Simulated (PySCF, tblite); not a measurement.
**C5H14GeN2: geometry, infrared bands and NMR shifts**

Aim: predict the infrared bands and NMR shifts of C5H14GeN2 (`NCC[NH][GeH]1[CH2]C[CH2]1`).

Programs: tblite 0.8.0 and PySCF 2.14.0, with density-fitted response routines of our own. Each step states its level of theory. These are calculated values for one molecule in the gas phase, unless marked as measured. Atoms count from 0, in the outputs and in this text.

## 1. The starting structure

22 atoms, charge 0, multiplicity 1; geometry from: force field or distance geometry start.

Bonds of the start (Å): N0–C1 1.45, C1–C2 1.51, C2–N3 1.41, N3–Ge4 1.83, Ge4–C5 1.92, C5–C6 1.53, C6–C7 1.51, C7–Ge4 1.97, N0–H8 1.06, N0–H9 1.06, C1–H10 1.12, C1–H11 1.12, C2–H12 1.09, C2–H13 1.13, N3–H14 1.02, Ge4–H15 1.55, C5–H16 1.11, C5–H17 1.08, C6–H18 1.12, C6–H19 1.10, C7–H20 1.09, C7–H21 1.11.

## 2. Optimising the geometry with GFN2-xTB

Job settings and geometry (Å):

```
{"job": {"kind": "relax", "xc": "GFN2-xTB", "basis": "xTB"}, "charge": 0, "multiplicity": 1}
N     -3.568100    -0.872000    -0.151800
C     -2.336100    -0.664700     0.575600
C     -1.754400     0.658500     0.127800
N     -0.534700     1.024700     0.741700
Ge     0.867500    -0.130500     0.523300
C      1.636700    -0.311500    -1.231300
C      3.011100    -0.403700    -0.558600
C      2.624300     0.741700     0.350500
H     -4.313200    -0.323000     0.363600
H     -3.461400    -0.436200    -1.108300
H     -2.580000    -0.639400     1.669300
H     -1.630100    -1.498200     0.333500
H     -1.717700     0.635600    -0.964100
H     -2.550300     1.413100     0.382600
H     -0.327300     2.020500     0.852200
H      0.893400    -1.390200     1.420600
H      1.470900    -1.266800    -1.764800
H      1.624700     0.536800    -1.902600
H      3.087200    -1.386000    -0.020100
H      3.862900    -0.202700    -1.220200
H      3.079700     0.786700     1.339200
H      2.604600     1.726900    -0.159800
```

The run is started by

```
$ OMP_NUM_THREADS=1 python probes_run.py task.json out
```

This one command runs all jobs of the session in turn.

Standard output:

```text
step      E/eV     max force
  0    -694.19600    3.977
  1    -694.60950    1.626
  2    -694.81246    1.431
  3    -695.03655    0.702
  4    -695.11219    0.581
  5    -695.17619    0.540
  6    -695.22187    0.592
  7    -695.25930    0.454
  8    -695.28734    0.412
  9    -695.30931    0.372
 10    -695.33000    0.390
 11    -695.35122    0.343
 12    -695.37143    0.397
 13    -695.38874    0.296
 14    -695.40097    0.215
 15    -695.40884    0.200
 16    -695.41575    0.201
 17    -695.42481    0.231
 18    -695.43593    0.248
 19    -695.44609    0.200
 20    -695.45290    0.179
 21    -695.45777    0.162
 22    -695.46220    0.151
 23    -695.46603    0.134
 24    -695.46907    0.125
 25    -695.47195    0.120
 26    -695.47542    0.150
 27    -695.47952    0.167
 28    -695.48326    0.137
 29    -695.48582    0.120
 30    -695.48772    0.116
 31    -695.48961    0.110
 32    -695.49150    0.093
 33    -695.49325    0.100
 34    -695.49494    0.092
 35    -695.49673    0.104
 36    -695.49849    0.103
 37    -695.49988    0.089
 38    -695.50096    0.067
 39    -695.50201    0.086
 40    -695.50335    0.082
 41    -695.50470    0.095
 42    -695.50596    0.085
 43    -695.50702    0.074
 44    -695.50803    0.072
 45    -695.50894    0.092
 46    -695.50966    0.079
 47    -695.51025    0.054
 48    -695.51088    0.072
 49    -695.51162    0.074
 50    -695.51240    0.065
 51    -695.51309    0.063
 52    -695.51366    0.054
 53    -695.51414    0.048
 54    -695.51452    0.050
 55    -695.51480    0.040
 56    -695.51507    0.044
 57    -695.51535    0.044
 58    -695.51564    0.043
 59    -695.51586    0.040
 60    -695.51603    0.027
 61    -695.51621    0.032
 62    -695.51652    0.059
 63    -695.51690    0.067
 64    -695.51722    0.048
 65    -695.51741    0.043
 66    -695.51753    0.034
 67    -695.51767    0.048
 68    -695.51783    0.049
 69    -695.51798    0.029
 70    -695.51809    0.023
 71    -695.51820    0.025
 72    -695.51831    0.031
 73    -695.51846    0.032
 74    -695.51865    0.034
 75    -695.51888    0.037
 76    -695.51916    0.041
 77    -695.51946    0.039
 78    -695.51977    0.045
 79    -695.52009    0.047
 80    -695.52038    0.035
 81    -695.52064    0.040
 82    -695.52089    0.036
 83    -695.52115    0.038
 84    -695.52140    0.041
 85    -695.52159    0.037
 86    -695.52171    0.033
 87    -695.52179    0.020
 88    -695.52185    0.020
 89    -695.52193    0.022
 90    -695.52199    0.017
 91    -695.52204    0.018
 92    -695.52210    0.020
 93    -695.52217    0.023
 94    -695.52222    0.017
 95    -695.52226    0.015
 96    -695.52231    0.016
 97    -695.52238    0.026
 98    -695.52247    0.027
 99    -695.52255    0.021
100    -695.52263    0.019
101    -695.52269    0.020
102    -695.52276    0.030
103    -695.52285    0.028
104    -695.52294    0.029
105    -695.52303    0.027
106    -695.52312    0.019
107    -695.52319    0.019
108    -695.52323    0.013
109    -695.52326    0.016
110    -695.52331    0.020
111    -695.52339    0.033
112    -695.52349    0.035
113    -695.52356    0.021
114    -695.52361    0.013
115    -695.52364    0.015
116    -695.52368    0.018
117    -695.52373    0.016
118    -695.52377    0.012
119    -695.52381    0.014
120    -695.52386    0.023
121    -695.52393    0.028
122    -695.52401    0.023
123    -695.52409    0.022
124    -695.52417    0.022
125    -695.52423    0.018
126    -695.52431    0.018
127    -695.52442    0.020
128    -695.52456    0.019
129    -695.52472    0.031
130    -695.52485    0.032
131    -695.52496    0.022
132    -695.52504    0.014
133    -695.52509    0.016
134    -695.52513    0.015
135    -695.52516    0.010
136    -695.52517    0.007
```

Hardware: 1 thread of Arm Neoverse V1, shared host.

The steps of the relaxation: (not every step is listed)

| step | energy from step 0 (eV) | largest force (eV/Å) |
| --- | --- | --- |
| 0 | 0.0000 | 3.9766 |
| 1 | -0.4135 | 1.6257 |
| 2 | -0.6165 | 1.4308 |
| 3 | -0.8406 | 0.7015 |
| 4 | -0.9162 | 0.5810 |
| 5 | -0.9802 | 0.5404 |
| 6 | -1.0259 | 0.5922 |
| 7 | -1.0633 | 0.4544 |
| 8 | -1.0913 | 0.4121 |
| 20 | -1.2569 | 0.1792 |
| 32 | -1.2955 | 0.0933 |
| 44 | -1.3120 | 0.0719 |
| 56 | -1.3191 | 0.0438 |
| 68 | -1.3218 | 0.0487 |
| 80 | -1.3244 | 0.0348 |
| 92 | -1.3261 | 0.0195 |
| 104 | -1.3269 | 0.0291 |
| 116 | -1.3277 | 0.0179 |
| 128 | -1.3286 | 0.0194 |
| 131 | -1.3290 | 0.0218 |
| 132 | -1.3290 | 0.0136 |
| 133 | -1.3291 | 0.0158 |
| 134 | -1.3291 | 0.0149 |
| 135 | -1.3292 | 0.0099 |
| 136 | -1.3292 | 0.0073 |

Distances of close pairs at the start and the end, largest changes first:

| bond | before (Å) | after (Å) | change (Å) |
| --- | --- | --- | --- |
| Ge4–C5 | 1.924 | 2.019 | +0.095 |
| N0–H8 | 1.059 | 1.015 | -0.044 |
| N0–H9 | 1.057 | 1.015 | -0.041 |
| C2–N3 | 1.414 | 1.452 | +0.038 |
| C6–H18 | 1.123 | 1.090 | -0.033 |
| C1–H10 | 1.121 | 1.093 | -0.028 |
| Ge4–C7 | 1.969 | 1.997 | +0.028 |
| C6–C7 | 1.513 | 1.540 | +0.028 |

The final coordinates are the input of the step that follows.

## 3. Harmonic vibrations with GFN2-xTB

Job settings and geometry (Å):

```
{"job": {"kind": "ir", "xc": "GFN2-xTB", "basis": "xTB"}, "charge": 0, "multiplicity": 1}
N     -3.740106    -0.881697     0.059526
C     -2.364498    -0.603250     0.417093
C     -1.905345     0.828685     0.133275
N     -0.549300     1.047435     0.603396
Ge     0.838975    -0.146103     0.469008
C      1.792751    -0.629673    -1.243982
C      3.122244    -0.244239    -0.574933
C      2.662085     0.660248     0.583930
H     -4.366747    -0.282692     0.587409
H     -3.891843    -0.692244    -0.926274
H     -2.235976    -0.808942     1.482421
H     -1.720542    -1.292359    -0.141967
H     -2.005231     1.024015    -0.946477
H     -2.568685     1.529415     0.659279
H     -0.259668     1.990632     0.376199
H      0.508809    -1.288197     1.415769
H      1.773384    -1.637547    -1.650006
H      1.541783     0.063719    -2.046921
H      3.600885    -1.137039    -0.173254
H      3.827038     0.238963    -1.252426
H      3.269993     0.571245     1.480794
H      2.659583     1.709011     0.286508
```

Standard output:

```text
mode    cm-1     km/mol
  1      31.0      0.05
  2      64.8      3.12
  3      86.0      3.21
  4     107.3      1.01
  5     125.8      3.40
  6     174.8      2.62
  7     191.2      6.93
  8     285.5      0.77
  9     306.6     38.65
 10     383.0      8.40
 11     451.9    103.05
 12     498.0     67.30
 13     530.3     37.38
 14     550.8     84.95
 15     594.5     66.28
 16     629.0     45.09
 17     678.3     75.68
 18     693.0     63.09
 19     783.0     56.20
 20     814.0      1.80
 21     875.4     29.08
 22     933.6    161.29
 23     963.3      1.31
 24     966.2      3.07
 25     990.2      0.57
 26    1035.1     64.62
 27    1044.1      0.17
 28    1113.9      3.85
 29    1117.1     76.46
 30    1124.3      0.85
 31    1150.2     11.10
 32    1169.1      0.52
 33    1196.1      6.62
 34    1221.8      1.33
 35    1235.6     69.43
 36    1260.6      3.99
 37    1295.5      0.86
 38    1303.3      5.97
 39    1305.7      1.45
 40    1371.7      1.24
 41    1454.4      1.03
 42    1458.9      0.83
 43    1473.8      0.25
 44    1497.8      6.67
 45    1500.2      0.47
 46    1571.6     27.17
 47    1849.9    470.56
 48    2826.2     82.22
 49    2887.4     71.85
 50    2918.1    107.16
 51    2961.5     21.71
 52    2966.4      2.33
 53    2969.7     39.61
 54    2979.8    134.79
 55    2989.5     27.40
 56    3003.1     75.26
 57    3008.1     57.14
 58    3377.8     12.89
 59    3379.4     11.08
 60    3408.5      9.68
```

Hardware: 1 thread of Arm Neoverse V1, shared host.

Which atoms move in the most intense modes:

| cm⁻¹ | km/mol | atoms |
| --- | --- | --- |
| 452 | 103.0 | N3 36 %, H14 31 % |
| 551 | 85.0 | C5 36 %, C7 24 %, Ge4 15 % |
| 934 | 161.3 | H9 26 %, H8 24 %, N0 23 %, C2 11 % |
| 1117 | 76.5 | C2 31 %, N3 26 %, C1 13 % |
| 1850 | 470.6 | H15 98 % |
| 2826 | 82.2 | H12 85 % |
| 2918 | 107.2 | H11 90 % |
| 2980 | 134.8 | H19 47 %, H21 21 %, H17 21 % |

## 4. Nuclear shieldings: PBE0/pcSseg-1

Same as in step 3 but for these lines:

```diff
@@ -1,2 +1,2 @@
-{"job": {"kind": "ir", "xc": "GFN2-xTB", "basis": "xTB"}, "charge": 0, "multiplicity": 1}
+{"job": {"kind": "nmr", "xc": "PBE0", "basis": "pcSseg-1"}, "charge": 0, "multiplicity": 1}
 N     -3.740106    -0.881697     0.059526
```

Method: GIAO PBE0/pcSseg-1 NMR shielding, non-relativistic, gas phase.

Standard output:

```text
coarse grid: 78168 points
cycle   1  E = -2384.4282512266  dE =  1.001e-01  |g| = 1.012e+00  |ddm| = 4.202e+00
cycle   2  E = -2384.3591837041  dE =  6.907e-02  |g| = 1.137e+00  |ddm| = 1.383e+00
cycle   3  E = -2384.5463633887  dE = -1.872e-01  |g| = 1.055e-01  |ddm| = 8.624e-01
cycle   4  E = -2384.5485331694  dE = -2.170e-03  |g| = 3.614e-02  |ddm| = 1.101e-01
cycle   5  E = -2384.5487855919  dE = -2.524e-04  |g| = 8.867e-03  |ddm| = 3.355e-02
cycle   6  E = -2384.5488005683  dE = -1.498e-05  |g| = 2.894e-03  |ddm| = 1.075e-02
cycle   7  E = -2384.5488024682  dE = -1.900e-06  |g| = 8.185e-04  |ddm| = 3.389e-03
final grid: 166272 points
cycle   8  E = -2384.5489145133  dE =  6.790e-08  |g| = 1.199e-03  |ddm| = 2.887e-03
cycle   9  E = -2384.5489139874  dE =  5.258e-07  |g| = 1.906e-03  |ddm| = 2.762e-03
cycle  10  E = -2384.5489148609  dE = -8.734e-07  |g| = 1.345e-04  |ddm| = 1.756e-03
cycle  11  E = -2384.5489148649  dE = -4.086e-09  |g| = 1.755e-05  |ddm| = 1.283e-04
cycle  12  E = -2384.5489148650  dE = -5.457e-11  |g| = 3.825e-06  |ddm| = 1.772e-05
converged SCF energy = -2384.5489148650

GIAO shielding tensors (ppm)
atom      isotropic    diamagn.    paramagn.     s11        s22        s33       span
  0 N      232.932     311.502     -78.570    201.879    243.919    252.998     51.119
  1 C      137.304     248.465    -111.161    113.863    137.842    160.207     46.344
  2 C      128.548     245.611    -117.062    107.867    116.514    161.265     53.398
  3 N      222.682     327.088    -104.405    185.545    227.565    254.937     69.393
  4 Ge    1327.697    2755.091   -1427.394   1213.515   1350.864   1418.713    205.197
  5 C      155.128     252.873     -97.744    116.824    167.625    180.937     64.113
  6 C      165.342     252.296     -86.954    148.821    171.453    175.751     26.931
  7 C      158.886     253.845     -94.959    118.052    170.852    187.752     69.701
  8 H       31.275      28.072       3.203     24.413     28.510     40.903     16.490
  9 H       31.264      29.705       1.559     24.334     29.248     40.211     15.877
 10 H       28.692      31.322      -2.630     23.372     30.890     31.814      8.443
 11 H       28.906      32.740      -3.835     22.405     29.886     34.426     12.021
 12 H       28.542      32.570      -4.028     23.681     28.504     33.442      9.761
 13 H       28.692      30.837      -2.145     23.863     28.224     33.990     10.127
 14 H       31.303      35.339      -4.036     21.013     31.766     41.130     20.116
 15 H       26.053      30.408      -4.356     18.777     23.272     36.109     17.332
 16 H       29.909      32.082      -2.174     24.919     27.622     37.185     12.266
 17 H       29.767      33.012      -3.245     25.881     28.816     34.604      8.723
 18 H       29.774      30.599      -0.825     26.019     27.597     35.706      9.687
 19 H       29.749      28.862       0.887     24.856     26.828     37.564     12.708
 20 H       29.815      30.942      -1.127     24.869     26.938     37.638     12.769
 21 H       29.853      32.289      -2.435     26.094     28.520     34.946      8.852
```

Run time: 74 s. Hardware: 1 thread of Arm Neoverse V1, shared host; peak memory 1 GiB.

The references, computed at this level on geometries of the same kind, shield at (ppm): ¹H TMS 31.72, ¹³C TMS 186.9, ¹⁵N NH3 267.7, ⁷³Ge GeMe4 1331. Their shielding less the atom's gives the shift. The references are single molecules in the gas phase, so shifts against H2O, NH3, PH3, H3PO4 or CFCl3 are not on the usual liquid scales and can be off by tens of ppm. Atoms listed in one row are averaged.

| atoms | environment | σ (ppm) | δ (ppm) |
| --- | --- | --- | --- |
| C2 | sp3 CH2 bonded to N | 128.5 | 58.4 |
| C1 | sp3 CH2 bonded to N | 137.3 | 49.6 |
| C5, C7 | sp3 CH2 bonded to Ge | 157.0 | 29.9 |
| C6 | sp3 CH2 in a ring | 165.3 | 21.6 |
| H15 | hydrogen on a germanium bonded to 2 C, N, in a 4-membered ring | 26.05 | 5.66 |
| H12, H13 | hydrogen on an sp3 CH2 bonded to N | 28.62 | 3.10 |
| H10, H11 | hydrogen on an sp3 CH2 bonded to N | 28.80 | 2.92 |
| H19 | hydrogen on an sp3 CH2 in a ring | 29.75 | 1.97 |
| H18 | hydrogen on an sp3 CH2 in a ring | 29.77 | 1.94 |
| H17, H21 | hydrogen on an sp3 CH2 bonded to Ge | 29.81 | 1.91 |
| H16, H20 | hydrogen on an sp3 CH2 bonded to Ge | 29.86 | 1.86 |
| H8, H9 | hydrogen on an amine nitrogen | 31.27 | 0.45 |
| H14 | hydrogen on a nitrogen bonded to C, Ge | 31.30 | 0.41 |
| N3 | nitrogen bonded to C, Ge, H | 222.7 | 45.0 |
| N0 | amine nitrogen | 232.9 | 34.8 |
| Ge4 | germanium bonded to 2 C, N, H, in a 4-membered ring | 1328 | 3 |

Charges from the same density, by scheme (e):

| atoms | Mulliken | IAO | Hirshfeld | ESP fit |
| --- | --- | --- | --- | --- |
| N0 | -0.45 | -0.57 | -0.24 | -1.00 |
| C1 | -0.10 | -0.14 | -0.03 | 0.28 |
| C2 | -0.01 | -0.15 | -0.04 | 0.18 |
| N3 | -0.74 | -0.63 | -0.25 | -0.89 |
| Ge4 | 0.70 | 0.83 | 0.40 | 0.62 |
| C5, C7 | -0.46 | -0.52 | -0.16 | -0.37 |
| C6 | -0.20 | -0.25 | -0.08 | 0.15 |

Mayer bond orders: N0–C1 1.03, C1–C2 1.03, C2–N3 0.95, N3–Ge4 0.91, Ge4–C5 0.91, C5–C6 0.99, C6–C7 0.98, C7–Ge4 0.98.

Ring of atoms Ge4, C5, C6, C7: NICS(0) -1.1, NICS(1) -1.4, NICS(1)zz 4.1 ppm (means of both faces).

Orbitals, density, ELF and potential are computed afterwards from the orbital file.

Frontier orbitals at PBE0/pcSseg-1, with the share of their density that lies nearest to each atom:

| orbital | energy (eV) | lies on |
| --- | --- | --- |
| HOMO | -6.38 | N3 51 %; C5 13 %; H12, H14 about 6 % each |
| LUMO | 0.82 | Ge4 18 %; H11 15 %; H15 10 % |

ELF in a plane through or near 7 of the atoms.

Values, 10 rows by 14 columns:
```
0.00 0.00 0.00 0.00 0.00 0.00 0.00 0.00 0.00 0.00 0.00 0.00 0.00 0.00
0.00 0.00 0.00 0.00 0.00 0.00 0.00 0.00 0.00 0.00 0.00 0.00 0.00 0.00
0.00 0.00 0.00 0.03 0.70 0.08 0.01 0.67 0.03 0.47 0.14 0.00 0.00 0.00
0.00 0.00 0.00 0.28 1.00 0.65 0.10 0.98 0.26 1.00 0.96 0.00 0.00 0.00
0.00 0.00 0.02 0.10 0.39 0.16 0.22 0.78 0.70 0.45 0.05 0.15 0.01 0.00
0.00 0.00 0.77 1.00 0.54 0.43 0.44 0.16 0.14 0.27 0.37 0.27 0.02 0.00
0.00 0.00 0.15 0.52 0.56 0.27 0.46 0.04 0.07 0.04 0.94 0.88 0.01 0.00
0.00 0.00 0.00 0.01 0.42 0.98 0.25 0.00 0.01 0.00 0.13 0.10 0.00 0.00
0.00 0.00 0.00 0.00 0.07 0.62 0.03 0.00 0.00 0.00 0.00 0.00 0.00 0.00
0.00 0.00 0.00 0.00 0.00 0.00 0.00 0.00 0.00 0.00 0.00 0.00 0.00 0.00
```
The map spans 14.0 Å across and 9.7 Å up, centred on the molecule. Atoms in the plane (x, y in Å): C2 (1.9, 0.7), C5 (-1.9, -1.2), H9 (3.8, -1.2), H13 (2.6, 1.6), H14 (0.2, 1.9), H19 (-3.9, -0.4), H21 (-2.7, 1.7).

log10 of the density (e/Å³) in the same plane.

Ten even steps from ' ' (-4.0) to '@' (1.0):
```
                                                        
                                                        
                            ..                          
            ..::::::......::::::::..::::..              
          ..----====--::--==++++==--====--::            
          ::==++****==--==**##**++++**++==--..          
        ..--==**####**==++##%%##########++==::..        
        ::--++**####**++++##%%%%##%%%%##++==--::..      
      ::--==++**##****++**####%%%%@@%%##++====--::      
      ::==**######************####%%##**++++++==--..    
    ..--++##%%%%########****++++**##******##**==--..    
    ..--==**%%%%##%%%%##**++====++++****####**==--..    
      ::--++****##%%@@##**++==--==++++++##%%**==--..    
      ..::====++**##%%##**==------======******==::      
        ..::--==++**##**++--::::::::::--======::..      
          ..::--==++**++==::..  ........::::::..        
              ..--====--::..                            
                ..::::::..                              
                                                        
                                                        
```
The map spans 14.0 Å across and 9.7 Å up, centred on the molecule. Atoms in the plane (x, y in Å): C2 (1.9, 0.7), C5 (-1.9, -1.2), H9 (3.8, -1.2), H13 (2.6, 1.6), H14 (0.2, 1.9), H19 (-3.9, -0.4), H21 (-2.7, 1.7).

On the surface of density 0.002 e/bohr³ the electrostatic potential runs from -1.71 V near N0 to 1.33 V near H14.

## 5. Outcome

| quantity | value |
| --- | --- |
| strongest single infrared mode (GFN2-xTB) | 1850 cm⁻¹, 471 km/mol |
| zero-point energy (GFN2-xTB) | 116.0 kcal/mol |
| ¹³C shifts against TMS (PBE0/pcSseg-1, means over atoms taken as alike) | 58.4, 49.6, 29.9, 21.6 ppm |
| ¹H shifts against TMS (PBE0/pcSseg-1, means over atoms taken as alike) | 5.66, 3.10, 2.92, 1.97, 1.94, 1.91, 1.86, 0.45, 0.41 ppm |
| ¹⁵N shifts against NH3 (PBE0/pcSseg-1) | 45.0, 34.8 ppm |
| ⁷³Ge shifts against GeMe4 (PBE0/pcSseg-1) | 3 ppm |
| surface potential, least and greatest | -1.71 V and 1.33 V |

In words: The optimisation took 136 steps and gained 1.329 eV; among the close pairs (by a distance rule), Ge4–C5 changed most, from 1.924 to 2.019 Å. No mode is imaginary among the 60: a minimum at this level. The strongest single mode, at 1850 cm⁻¹, moves mainly H15. GFN2-xTB is a fitted tight-binding method: band positions and strengths are rough. Its intensities can rank the bands wrongly. At PBE0/pcSseg-1: The largest span, 205 ppm, is at Ge4, where the paramagnetic term is -1427 ppm. Spin-orbit coupling is left out, which matters for shieldings and couplings at and beside the heavy atoms.
